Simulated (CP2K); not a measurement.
**AM1 run of C2H8OSi2 (SMILES CC(=O)[SiH2][SiH3])**

What is the energy difference between two shapes of C2H8OSi2 at AM1? 

Program for the calculation: CP2K 2026.2.

2 further runs of the same task are left out: 2 set aside as unsound or not needed.

## Step 1: The structure to begin with

C2H8OSi2 has 13 atoms, charge 0, and is taken as a singlet. SMILES: `CC(=O)[SiH2][SiH3]`. Geometry: a rough force-field guess. This is one conformer, not always the lowest.

Bond lengths: C1–C2 1.479 Å, C2–O3 1.242 Å, C2–Si4 1.950 Å, Si4–Si5 2.285 Å, C1–H6 1.129 Å, C1–H7 1.045 Å, C1–H8 1.115 Å, Si4–H9 1.542 Å, Si4–H10 1.444 Å, Si5–H11 1.447 Å, Si5–H12 1.477 Å, Si5–H13 1.441 Å. Some angles: C1–C2–O3 124.6°, C1–C2–Si4 117.6°, O3–C2–Si4 117.7°, C2–Si4–Si5 105.1°, C2–C1–H6 109.6°, C2–C1–H7 113.7°, C2–C1–H8 106.0°, C2–Si4–H9 106.6°, C2–Si4–H10 111.8°, Si5–Si4–H9 111.3°.

## Step 2: The energy at AM1

The input, molecule.inp:

```
&GLOBAL
 PROJECT_NAME molecule
 RUN_TYPE ENERGY
 PRINT_LEVEL MEDIUM
&END GLOBAL

&FORCE_EVAL
 METHOD Quickstep
 &DFT
  CHARGE 0
  MULTIPLICITY 1
  &QS
   METHOD AM1
   EPS_DEFAULT 1.0E-10
   &SE
    &COULOMB
     CUTOFF [angstrom] 50
     RC_RANGE [angstrom] 0
    &END COULOMB
    &EXCHANGE
     CUTOFF [angstrom] 50
     RC_RANGE [angstrom] 0
    &END EXCHANGE
   &END SE
  &END QS
  &POISSON
   PERIODIC NONE
   POISSON_SOLVER ANALYTIC
  &END POISSON
  &SCF
   SCF_GUESS ATOMIC
   EPS_SCF 1.0E-07
   MAX_SCF 30
   &OT ON
    MINIMIZER DIIS
    PRECONDITIONER FULL_SINGLE_INVERSE
   &END OT
   &OUTER_SCF
    EPS_SCF 1.0E-07
    MAX_SCF 10
   &END OUTER_SCF
  &END SCF
  &PRINT
   &MOMENTS
    PERIODIC F
    REFERENCE COM
    MAX_MOMENT 1
   &END MOMENTS
   &MO_CUBES
    NLUMO 5
    NHOMO -1
    WRITE_CUBE F
   &END MO_CUBES
   &HIRSHFELD OFF
   &END HIRSHFELD
  &END PRINT
 &END DFT
 &SUBSYS
  &CELL
   ABC [angstrom] 16.1 14.3 13.8
   PERIODIC NONE
  &END CELL
  &COORD
   SCALED T
   C    0.36862112   0.53647902   0.54602899
   C    0.43516149   0.56250699   0.47723188
   O    0.42397516   0.58072378   0.39021014
   Si   0.54881988   0.56540909   0.52594203
   Si   0.60954037   0.43267483   0.46694928
   H    0.36244720   0.59237413   0.60339130
   H    0.37567081   0.46967483   0.57554348
   H    0.30922981   0.54231818   0.50490580
   H    0.54300000   0.56296154   0.63743478
   H    0.59059006   0.65131818   0.50055072
   H    0.61821739   0.43446503   0.36256522
   H    0.56296894   0.34868182   0.49744928
   H    0.69077019   0.42639510   0.51028261
  &END COORD
 &END SUBSYS
&END FORCE_EVAL
```

Command:

```
$ OMP_NUM_THREADS=1 cp2k.psmp molecule.inp > molecule.out
```

What it wrote, shortened:

```text
CP2K| version string:                                       CP2K version 2026.2
[...]
 GLOBAL| Method name                                                        CP2K
[...]
 GLOBAL| Run type                                                         ENERGY
[...]
                             - Atoms:                                         13
[...]
                             - Spherical basis functions:                     28
[...]
 Number of electrons:                                                         30
[...]
     1 OT DIIS     0.80E-01    0.0     0.26804873       -25.7847719566 -2.58E+01
[...]
    26 OT DIIS     0.80E-01    0.0     0.00000006       -31.3391237128 -3.46E-12
  *** SCF run converged in    26 steps ***
  Core-core repulsion energy [eV]:                           2021.88557611335909
  Core Hamiltonian energy [eV]:                             -1311.08692215358838
  Two-electron integral energy [eV]:                        -3127.15915807448255
  Electronic energy [eV]:                                   -2874.66650119082988
  Total energy [eV]:                                         -852.78092507747067
  Atomic reference energy [eV]:                               851.78503366524012
  Heat of formation [kcal/mol]:                               -22.96580336669654
[...]
 SE_DIPOLE| Moment [Debye]         -0.25309860       0.56547884      -2.31064796
 SE_DIPOLE| Derivative [a.u.]       0.00000000       0.00000000       0.00000000
 *** WARNING in qs_scf_post_se.F:140 :: Printing of MO cube files not ***
 *** implemented for Semi-Empirical method.                           ***
 ENERGY| Total FORCE_EVAL ( QS ) energy [hartree]            -31.339123712813382
[...]
```

It took 1.3 s on 1 thread of Intel Xeon 6975P-C (Granite Rapids), shared host; peak memory 0.18 GiB.

## Step 3: The distorted shape

The input, calc.inp:

```
&GLOBAL
  PROJECT calc
  RUN_TYPE ENERGY
  PRINT_LEVEL MEDIUM
&END GLOBAL

&FORCE_EVAL
  METHOD Quickstep
  &DFT
    &QS
      METHOD AM1
      EPS_DEFAULT 1.0E-10
      &SE
        &COULOMB
          CUTOFF [angstrom] 50
          RC_RANGE [angstrom] 0
        &END COULOMB
        &EXCHANGE
          CUTOFF [angstrom] 50
          RC_RANGE [angstrom] 0
        &END EXCHANGE
      &END SE
    &END QS
    &POISSON
      PERIODIC NONE
      POISSON_SOLVER ANALYTIC
    &END POISSON
    &SCF
      SCF_GUESS ATOMIC
      EPS_SCF 1.0E-07
      MAX_SCF 30
      &OT
        MINIMIZER DIIS
        PRECONDITIONER FULL_SINGLE_INVERSE
      &END OT
      &OUTER_SCF
        EPS_SCF 1.0E-07
        MAX_SCF 10
      &END OUTER_SCF
    &END SCF
    &PRINT
      &MOMENTS
        PERIODIC F
        REFERENCE COM
        MAX_MOMENT 1
      &END MOMENTS
      &MO_CUBES
        NLUMO 5
        NHOMO -1
        WRITE_CUBE F
      &END MO_CUBES
      &HIRSHFELD OFF
      &END HIRSHFELD
    &END PRINT
  &END DFT
  &SUBSYS
    &CELL
      ABC 16.3 14.3 13.7
      PERIODIC NONE
    &END CELL
    &COORD
      SCALED T
      C    0.36958006   0.53463818   0.54684891
      C    0.42625301   0.55839748   0.48523504
      O    0.41956000   0.58201657   0.40160146
      Si   0.53329442   0.55789469   0.53226146
      Si   0.60559902   0.43229364   0.47754599
      H    0.35553687   0.58898538   0.59863409
      H    0.36805816   0.47399154   0.58340453
      H    0.30761221   0.54215552   0.51204007
      H    0.53141840   0.56106259   0.63521489
      H    0.57985810   0.65063469   0.50546599
      H    0.61358908   0.43257364   0.36478511
      H    0.55604104   0.34936531   0.48896182
      H    0.69238779   0.41870958   0.51690474
    &END COORD
  &END SUBSYS
&END FORCE_EVAL
```

Command:

```
$ OMP_NUM_THREADS=1 cp2k.psmp -i calc.inp > calc.out 2>&1
```

What it wrote, shortened:

```text
CP2K| version string:                                       CP2K version 2026.2
[...]
 GLOBAL| Method name                                                        CP2K
[...]
 GLOBAL| Run type                                                         ENERGY
[...]
                             - Atoms:                                         13
[...]
                             - Spherical basis functions:                     28
[...]
 Number of electrons:                                                         30
[...]
     1 OT DIIS     0.80E-01    0.0     0.27404970       -25.5690126022 -2.56E+01
[...]
    28 OT DIIS     0.80E-01    0.0     0.00000008       -31.2744950867 -1.73E-12
  *** SCF run converged in    28 steps ***
  Core-core repulsion energy [eV]:                           2074.52161330666740
  Core Hamiltonian energy [eV]:                             -1315.99010826916424
  Two-electron integral energy [eV]:                        -3219.10759152195624
  Electronic energy [eV]:                                   -2925.54390403014213
  Total energy [eV]:                                         -851.02229072347518
  Atomic reference energy [eV]:                               851.78503366524012
  Heat of formation [kcal/mol]:                                17.58927148560945
[...]
 SE_DIPOLE| Moment [Debye]          0.46052210       0.46668834      -2.27685103
 SE_DIPOLE| Derivative [a.u.]       0.00000000       0.00000000       0.00000000
 *** WARNING in qs_scf_post_se.F:140 :: Printing of MO cube files not ***
 *** implemented for Semi-Empirical method.                           ***
 ENERGY| Total FORCE_EVAL ( QS ) energy [hartree]            -31.274495086674186
[...]
```

It took 1.4 s on 1 thread of Intel Xeon 6975P-C (Granite Rapids), shared host; peak memory 0.19 GiB.

## Step 4: What came out

Level: AM1.

| quantity | value |
| --- | --- |
| first shape: total energy | -31.33912 Eh |
| first shape: dipole moment | 2.39 D |
| first shape: heat of formation | -23.0 kcal/mol |
| distorted shape: total energy | -31.27450 Eh |
| distorted shape: dipole moment | 2.37 D |
| distorted shape: heat of formation | 17.6 kcal/mol |
| energy change with the atoms displaced | 1.759 eV |

**Reading.** With the atoms displaced the energy rises by 1.76 eV (170 kJ/mol). The first shape isn't relaxed at this level, so the change isn't measured from a minimum.
